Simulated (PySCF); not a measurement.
# B2H5NO: spin-spin couplings at several levels of theory, part 2 of 3

PySCF 2.14.0. Atoms count from 0.

**6. Indirect couplings: PBE0/pcJ-1**

What the job is given:

```
{"job": {"kind": "j", "xc": "PBE0", "basis": "pcJ-1"}, "charge": 0, "multiplicity": 1}
B     -1.771294     0.503793     0.348078
O     -0.667106    -0.269775     0.299680
B      0.581165     0.095804    -0.187730
N      1.620770    -0.821402    -0.074962
H     -1.743157     1.644931    -0.066617
H     -2.777963     0.020415     0.817214
H      0.759606     1.179946    -0.694891
H      2.557484    -0.630822    -0.399400
H      1.494722    -1.730995     0.351657
```

Level: PBE0/pcJ-1 indirect spin-spin coupling, non-relativistic, gas phase.

Log:

```text
coarse grid: 7424 points
cycle   1  E = -182.4792394664  dE =  2.760e-01  |g| = 6.472e-01  |ddm| = 2.253e+00
cycle   2  E = -182.3598926125  dE =  1.193e-01  |g| = 1.039e+00  |ddm| = 1.182e+00
cycle   3  E = -182.5561464450  dE = -1.963e-01  |g| = 8.474e-02  |ddm| = 8.242e-01
cycle   4  E = -182.5571471988  dE = -1.001e-03  |g| = 4.636e-02  |ddm| = 6.307e-02
cycle   5  E = -182.5575365381  dE = -3.893e-04  |g| = 1.028e-02  |ddm| = 2.773e-02
cycle   6  E = -182.5575618205  dE = -2.528e-05  |g| = 1.244e-03  |ddm| = 8.083e-03
cycle   7  E = -182.5575622246  dE = -4.041e-07  |g| = 1.586e-04  |ddm| = 1.500e-03
final grid: 71480 points
cycle   8  E = -182.5854728282  dE = -7.884e-05  |g| = 7.985e-03  |ddm| = 1.334e-02
cycle   9  E = -182.5854591545  dE =  1.367e-05  |g| = 1.177e-02  |ddm| = 9.349e-03
cycle  10  E = -182.5854840819  dE = -2.493e-05  |g| = 9.310e-04  |ddm| = 6.306e-03
cycle  11  E = -182.5854842679  dE = -1.860e-07  |g| = 3.409e-04  |ddm| = 1.090e-03
cycle  12  E = -182.5854842864  dE = -1.847e-08  |g| = 1.238e-04  |ddm| = 2.523e-04
cycle  13  E = -182.5854842896  dE = -3.191e-09  |g| = 1.124e-05  |ddm| = 7.416e-05
cycle  14  E = -182.5854842896  dE = -2.512e-11  |g| = 3.655e-06  |ddm| = 1.175e-05
converged SCF energy = -182.5854842896

Indirect spin-spin couplings (Hz)
  i      j    bonds     total        FC       PSO       DSO        SD
  0 B    1 O    1     -5.614   -12.539     7.075    -0.071    -0.078
  0 B    2 B    2      1.664     1.864     0.001    -0.196    -0.004
  0 B    3 N    3     -2.606    -2.400    -0.159     0.058    -0.106
  0 B    4 H    1    139.984   140.080    -1.232     0.641     0.495
  0 B    5 H    1    148.631   148.672    -1.160     0.606     0.513
  0 B    6 H    3      3.372     3.587    -0.029    -0.158    -0.029
  0 B    7 H    4      0.791     0.821     0.569    -0.598     0.000
  0 B    8 H    4     -0.194    -0.226     0.528    -0.518     0.022
  1 O    2 B    1    -10.600   -14.178     3.795    -0.122    -0.095
  1 O    3 N    2      4.932     5.324    -0.491    -0.004     0.103
  1 O    4 H    2      0.730    -0.299     0.924     0.184    -0.078
  1 O    5 H    2    -15.197   -16.181     0.909     0.136    -0.061
  1 O    6 H    2     -3.416    -3.984     0.413     0.153     0.002
  1 O    7 H    3     -8.267    -8.536    -0.057     0.340    -0.014
  1 O    8 H    3     -1.454    -1.942     0.432    -0.002     0.057
  2 B    3 N    1    -34.897   -37.262     2.864    -0.087    -0.412
  2 B    4 H    3      5.367     5.493    -0.094    -0.031    -0.001
  2 B    5 H    3      8.424     8.462     0.585    -0.633     0.010
  2 B    6 H    1    151.688   151.412    -1.179     1.058     0.396
  2 B    7 H    2      4.998     6.220    -0.158    -0.914    -0.149
  2 B    8 H    2     -3.513    -2.285    -0.130    -0.916    -0.182
  3 N    6 H    2    -10.060   -10.422     0.265     0.109    -0.013
  3 N    7 H    1    -84.690   -81.488    -2.633    -0.215    -0.353
  3 N    8 H    1    -81.322   -78.188    -2.574    -0.233    -0.327
  4 H    5 H    2     21.069    20.996     1.894    -1.961     0.140
  4 H    6 H    4     -0.204    -0.217    -0.808     0.799     0.022
  5 H    6 H    4     -0.476    -0.344     1.231    -1.365     0.003
  6 H    7 H    3      2.782     3.095     0.421    -0.735     0.001
  6 H    8 H    3     11.428    11.702     2.874    -3.178     0.031
  7 H    8 H    2     -2.120    -3.033     6.394    -5.717     0.236
```

Run time: 18 s. Hardware: 1 thread of Arm Neoverse V1, shared host; peak memory 0.77 GiB.

Key values: J(B2,H6) 151.7 Hz, J(B0,H4) 144.3 Hz, J(N3,H7) -83.0 Hz (means over like pairs).

**7. Indirect couplings: B97-2/pcJ-1**

The job, as its differences from that of step 6:

```diff
@@ -1,2 +1,2 @@
-{"job": {"kind": "j", "xc": "PBE0", "basis": "pcJ-1"}, "charge": 0, "multiplicity": 1}
+{"job": {"kind": "j", "xc": "B97-2", "basis": "pcJ-1"}, "charge": 0, "multiplicity": 1}
 B     -1.771294     0.503793     0.348078
```

Level: B97-2/pcJ-1 indirect spin-spin coupling, non-relativistic, gas phase.

Log:

```text
coarse grid: 7424 points
cycle   1  E = -182.6330188961  dE =  2.694e-01  |g| = 6.796e-01  |ddm| = 2.263e+00
cycle   2  E = -182.4835077054  dE =  1.495e-01  |g| = 1.122e+00  |ddm| = 1.290e+00
cycle   3  E = -182.7175099393  dE = -2.340e-01  |g| = 9.262e-02  |ddm| = 9.224e-01
cycle   4  E = -182.7187386689  dE = -1.229e-03  |g| = 5.136e-02  |ddm| = 7.207e-02
cycle   5  E = -182.7192215414  dE = -4.829e-04  |g| = 1.108e-02  |ddm| = 3.101e-02
cycle   6  E = -182.7192513610  dE = -2.982e-05  |g| = 1.554e-03  |ddm| = 9.055e-03
cycle   7  E = -182.7192519923  dE = -6.313e-07  |g| = 1.850e-04  |ddm| = 1.822e-03
final grid: 71480 points
cycle   8  E = -182.7441593695  dE = -1.013e-04  |g| = 4.888e-03  |ddm| = 1.525e-02
cycle   9  E = -182.7441559763  dE =  3.393e-06  |g| = 6.432e-03  |ddm| = 5.177e-03
cycle  10  E = -182.7441626418  dE = -6.666e-06  |g| = 9.916e-04  |ddm| = 3.905e-03
cycle  11  E = -182.7441628303  dE = -1.885e-07  |g| = 2.234e-04  |ddm| = 9.885e-04
cycle  12  E = -182.7441628428  dE = -1.252e-08  |g| = 6.748e-05  |ddm| = 2.204e-04
cycle  13  E = -182.7441628437  dE = -9.163e-10  |g| = 2.063e-05  |ddm| = 4.893e-05
converged SCF energy = -182.7441628437

Indirect spin-spin couplings (Hz)
  i      j    bonds     total        FC       PSO       DSO        SD
  0 B    1 O    1     -8.409   -14.987     6.766    -0.071    -0.117
  0 B    2 B    2      1.817     2.009     0.007    -0.196    -0.002
  0 B    3 N    3     -2.623    -2.433    -0.155     0.058    -0.093
  0 B    4 H    1    143.801   143.878    -1.203     0.637     0.488
  0 B    5 H    1    152.148   152.173    -1.131     0.603     0.503
  0 B    6 H    3      3.463     3.671    -0.026    -0.158    -0.023
  0 B    7 H    4      0.713     0.740     0.571    -0.599     0.001
  0 B    8 H    4     -0.238    -0.267     0.528    -0.518     0.019
  1 O    2 B    1    -12.281   -15.744     3.692    -0.122    -0.107
  1 O    3 N    2      4.737     5.107    -0.475    -0.004     0.109
  1 O    4 H    2      0.767    -0.254     0.895     0.184    -0.057
  1 O    5 H    2    -14.741   -15.711     0.872     0.136    -0.038
  1 O    6 H    2     -3.178    -3.731     0.402     0.153    -0.001
  1 O    7 H    3     -7.856    -8.126    -0.062     0.340    -0.007
  1 O    8 H    3     -1.503    -1.970     0.418    -0.002     0.050
  2 B    3 N    1    -37.001   -39.316     2.773    -0.087    -0.370
  2 B    4 H    3      5.425     5.550    -0.093    -0.032    -0.000
  2 B    5 H    3      8.309     8.337     0.589    -0.634     0.016
  2 B    6 H    1    153.763   153.460    -1.166     1.054     0.414
  2 B    7 H    2      4.730     5.932    -0.129    -0.916    -0.157
  2 B    8 H    2     -3.193    -1.992    -0.105    -0.917    -0.180
  3 N    6 H    2    -10.023   -10.395     0.258     0.109     0.004
  3 N    7 H    1    -81.524   -78.269    -2.639    -0.216    -0.401
  3 N    8 H    1    -78.470   -75.284    -2.577    -0.233    -0.375
  4 H    5 H    2     20.973    20.924     1.896    -1.964     0.117
  4 H    6 H    4      0.501     0.481    -0.808     0.799     0.029
  5 H    6 H    4     -0.235    -0.106     1.233    -1.366     0.004
  6 H    7 H    3      2.580     2.899     0.425    -0.736    -0.007
  6 H    8 H    3     10.490    10.748     2.879    -3.181     0.044
  7 H    8 H    2     -1.920    -2.831     6.418    -5.725     0.219
```

Wall time 17 s (1 thread of Arm Neoverse V1, shared host); peak memory 0.66 GiB.

In short: J(B2,H6) 153.8 Hz, J(B0,H4) 148.0 Hz, J(N3,H7) -80.0 Hz (means over like pairs).

**8. Indirect couplings: CAM-B3LYP/pcJ-1**

The job, as its differences from that of step 7:

```diff
@@ -1,2 +1,2 @@
-{"job": {"kind": "j", "xc": "B97-2", "basis": "pcJ-1"}, "charge": 0, "multiplicity": 1}
+{"job": {"kind": "j", "xc": "CAM-B3LYP", "basis": "pcJ-1"}, "charge": 0, "multiplicity": 1}
 B     -1.771294     0.503793     0.348078
```

With the program's defaults for keys left out, this is: CAM-B3LYP/pcJ-1 indirect spin-spin coupling, non-relativistic, gas phase.

Log:

```text
coarse grid: 7424 points
cycle   1  E = -182.6064863308  dE =  3.361e-01  |g| = 6.912e-01  |ddm| = 2.215e+00
cycle   2  E = -182.5502397731  dE =  5.625e-02  |g| = 9.278e-01  |ddm| = 9.572e-01
cycle   3  E = -182.6947646638  dE = -1.445e-01  |g| = 5.896e-02  |ddm| = 6.075e-01
cycle   4  E = -182.6951322108  dE = -3.675e-04  |g| = 4.225e-02  |ddm| = 4.659e-02
cycle   5  E = -182.6954623478  dE = -3.301e-04  |g| = 5.468e-03  |ddm| = 2.310e-02
cycle   6  E = -182.6954689218  dE = -6.574e-06  |g| = 6.621e-04  |ddm| = 4.375e-03
final grid: 71480 points
cycle   7  E = -182.7298809444  dE = -8.267e-05  |g| = 4.136e-03  |ddm| = 8.793e-03
cycle   8  E = -182.7298803045  dE =  6.399e-07  |g| = 4.336e-03  |ddm| = 3.820e-03
cycle   9  E = -182.7298837345  dE = -3.430e-06  |g| = 3.269e-04  |ddm| = 2.101e-03
cycle  10  E = -182.7298837547  dE = -2.024e-08  |g| = 5.194e-05  |ddm| = 2.329e-04
cycle  11  E = -182.7298837552  dE = -4.809e-10  |g| = 4.184e-05  |ddm| = 5.997e-05
cycle  12  E = -182.7298837555  dE = -3.125e-10  |g| = 8.930e-06  |ddm| = 3.048e-05
converged SCF energy = -182.7298837555

Indirect spin-spin couplings (Hz)
  i      j    bonds     total        FC       PSO       DSO        SD
  0 B    1 O    1     -7.023   -14.205     7.297    -0.070    -0.044
  0 B    2 B    2      2.093     2.289    -0.002    -0.196     0.003
  0 B    3 N    3     -2.578    -2.392    -0.153     0.058    -0.091
  0 B    4 H    1    146.193   146.368    -1.221     0.627     0.420
  0 B    5 H    1    154.500   154.620    -1.149     0.594     0.435
  0 B    6 H    3      3.735     3.950    -0.029    -0.159    -0.027
  0 B    7 H    4      0.812     0.844     0.566    -0.598     0.001
  1 O    2 B    1    -11.846   -15.494     3.866    -0.121    -0.097
  1 O    3 N    2      5.265     5.644    -0.503    -0.004     0.128
  1 O    4 H    2      0.288    -0.723     0.908     0.184    -0.082
  1 O    5 H    2    -16.573   -17.534     0.890     0.137    -0.065
  1 O    6 H    2     -3.778    -4.326     0.398     0.153    -0.004
  1 O    7 H    3     -8.450    -8.712    -0.063     0.340    -0.015
  1 O    8 H    3     -1.648    -2.146     0.437    -0.002     0.063
  2 B    3 N    1    -35.637   -38.134     2.963    -0.086    -0.380
  2 B    4 H    3      5.770     5.895    -0.092    -0.032    -0.001
  2 B    5 H    3      8.386     8.423     0.585    -0.634     0.012
  2 B    6 H    1    157.882   157.683    -1.176     1.043     0.332
  2 B    7 H    2      5.463     6.700    -0.174    -0.916    -0.147
  2 B    8 H    2     -2.940    -1.695    -0.147    -0.917    -0.181
  3 N    6 H    2    -10.952   -11.313     0.261     0.110    -0.011
  3 N    7 H    1    -87.794   -84.531    -2.703    -0.216    -0.344
  3 N    8 H    1    -84.752   -81.565    -2.634    -0.234    -0.319
  4 H    5 H    2     24.388    24.352     1.900    -1.971     0.106
  5 H    6 H    4     -0.370    -0.238     1.233    -1.367     0.002
  6 H    7 H    3      3.014     3.320     0.424    -0.735     0.005
  6 H    8 H    3     11.470    11.750     2.876    -3.181     0.026
  7 H    8 H    2     -1.803    -2.701     6.397    -5.713     0.215
```

It took 24 s on 1 thread of Arm Neoverse V1, shared host; peak memory 0.73 GiB.

In short: J(B2,H6) 157.9 Hz, J(B0,H4) 150.3 Hz, J(N3,H7) -86.3 Hz (means over like pairs).

**9. Spin-spin couplings: BHandHLYP/pcJ-1**

The job, as its differences from that of step 8:

```diff
@@ -1,2 +1,2 @@
-{"job": {"kind": "j", "xc": "CAM-B3LYP", "basis": "pcJ-1"}, "charge": 0, "multiplicity": 1}
+{"job": {"kind": "j", "xc": "BHandHLYP", "basis": "pcJ-1"}, "charge": 0, "multiplicity": 1}
 B     -1.771294     0.503793     0.348078
```

With the program's defaults for keys left out, this is: BHandHLYP/pcJ-1 indirect spin-spin coupling, non-relativistic, gas phase.

Log:

```text
coarse grid: 7424 points
cycle   1  E = -182.6213421186  dE =  3.277e-01  |g| = 6.171e-01  |ddm| = 2.217e+00
cycle   2  E = -182.6020539556  dE =  1.929e-02  |g| = 7.320e-01  |ddm| = 8.039e-01
cycle   3  E = -182.6939053707  dE = -9.185e-02  |g| = 5.112e-02  |ddm| = 4.960e-01
cycle   4  E = -182.6942477560  dE = -3.424e-04  |g| = 3.129e-02  |ddm| = 3.886e-02
cycle   5  E = -182.6944323778  dE = -1.846e-04  |g| = 4.461e-03  |ddm| = 1.798e-02
cycle   6  E = -182.6944366040  dE = -4.226e-06  |g| = 4.966e-04  |ddm| = 3.023e-03
final grid: 71480 points
cycle   7  E = -182.7166170015  dE = -3.943e-05  |g| = 2.881e-03  |ddm| = 7.565e-03
cycle   8  E = -182.7166169864  dE =  1.514e-08  |g| = 2.934e-03  |ddm| = 2.867e-03
cycle   9  E = -182.7166185921  dE = -1.606e-06  |g| = 1.451e-04  |ddm| = 1.438e-03
cycle  10  E = -182.7166185983  dE = -6.194e-09  |g| = 4.319e-05  |ddm| = 1.795e-04
cycle  11  E = -182.7166185987  dE = -4.335e-10  |g| = 2.654e-05  |ddm| = 4.536e-05
converged SCF energy = -182.7166185987

Indirect spin-spin couplings (Hz)
  i      j    bonds     total        FC       PSO       DSO        SD
  0 B    1 O    1    -12.004   -18.794     6.894    -0.070    -0.034
  0 B    2 B    2      1.054     1.254     0.001    -0.197    -0.004
  0 B    3 N    3     -2.449    -2.293    -0.139     0.058    -0.076
  0 B    4 H    1    155.598   155.777    -1.165     0.617     0.370
  0 B    5 H    1    164.323   164.446    -1.094     0.584     0.387
  0 B    6 H    3      3.662     3.871    -0.023    -0.160    -0.027
  0 B    7 H    4      0.831     0.867     0.562    -0.599     0.000
  0 B    8 H    4     -0.187    -0.208     0.519    -0.519     0.021
  1 O    2 B    1    -16.554   -20.164     3.815    -0.121    -0.084
  1 O    3 N    2      5.373     5.726    -0.485    -0.004     0.137
  1 O    4 H    2     -0.313    -1.276     0.850     0.185    -0.072
  1 O    5 H    2    -16.682   -17.601     0.841     0.137    -0.059
  1 O    6 H    2     -4.456    -5.002     0.389     0.154     0.003
  1 O    7 H    3     -8.553    -8.809    -0.077     0.340    -0.007
  1 O    8 H    3     -1.418    -1.904     0.422    -0.002     0.067
  2 B    3 N    1    -39.373   -41.787     2.861    -0.086    -0.362
  2 B    4 H    3      5.644     5.772    -0.093    -0.033    -0.002
  2 B    5 H    3      8.531     8.566     0.588    -0.635     0.013
  2 B    6 H    1    166.993   166.822    -1.152     1.031     0.292
  2 B    7 H    2      4.530     5.717    -0.114    -0.919    -0.153
  2 B    8 H    2     -4.105    -2.913    -0.085    -0.920    -0.187
  3 N    6 H    2    -10.667   -11.020     0.255     0.110    -0.011
  3 N    7 H    1    -94.822   -91.561    -2.710    -0.214    -0.337
  3 N    8 H    1    -92.065   -88.892    -2.632    -0.232    -0.310
  4 H    5 H    2     25.653    25.619     1.906    -1.982     0.110
  5 H    6 H    4     -0.365    -0.231     1.233    -1.369     0.002
  6 H    7 H    3      3.033     3.332     0.433    -0.741     0.009
  6 H    8 H    3     12.298    12.576     2.886    -3.186     0.022
  7 H    8 H    2     -4.095    -5.031     6.423    -5.738     0.251
```

It took 19 s on 1 thread of Arm Neoverse V1, shared host; peak memory 0.67 GiB.

Key values: J(B2,H6) 167.0 Hz, J(B0,H4) 160.0 Hz, J(N3,H7) -93.4 Hz (means over like pairs).

(Part 2 of 3 ends here.)
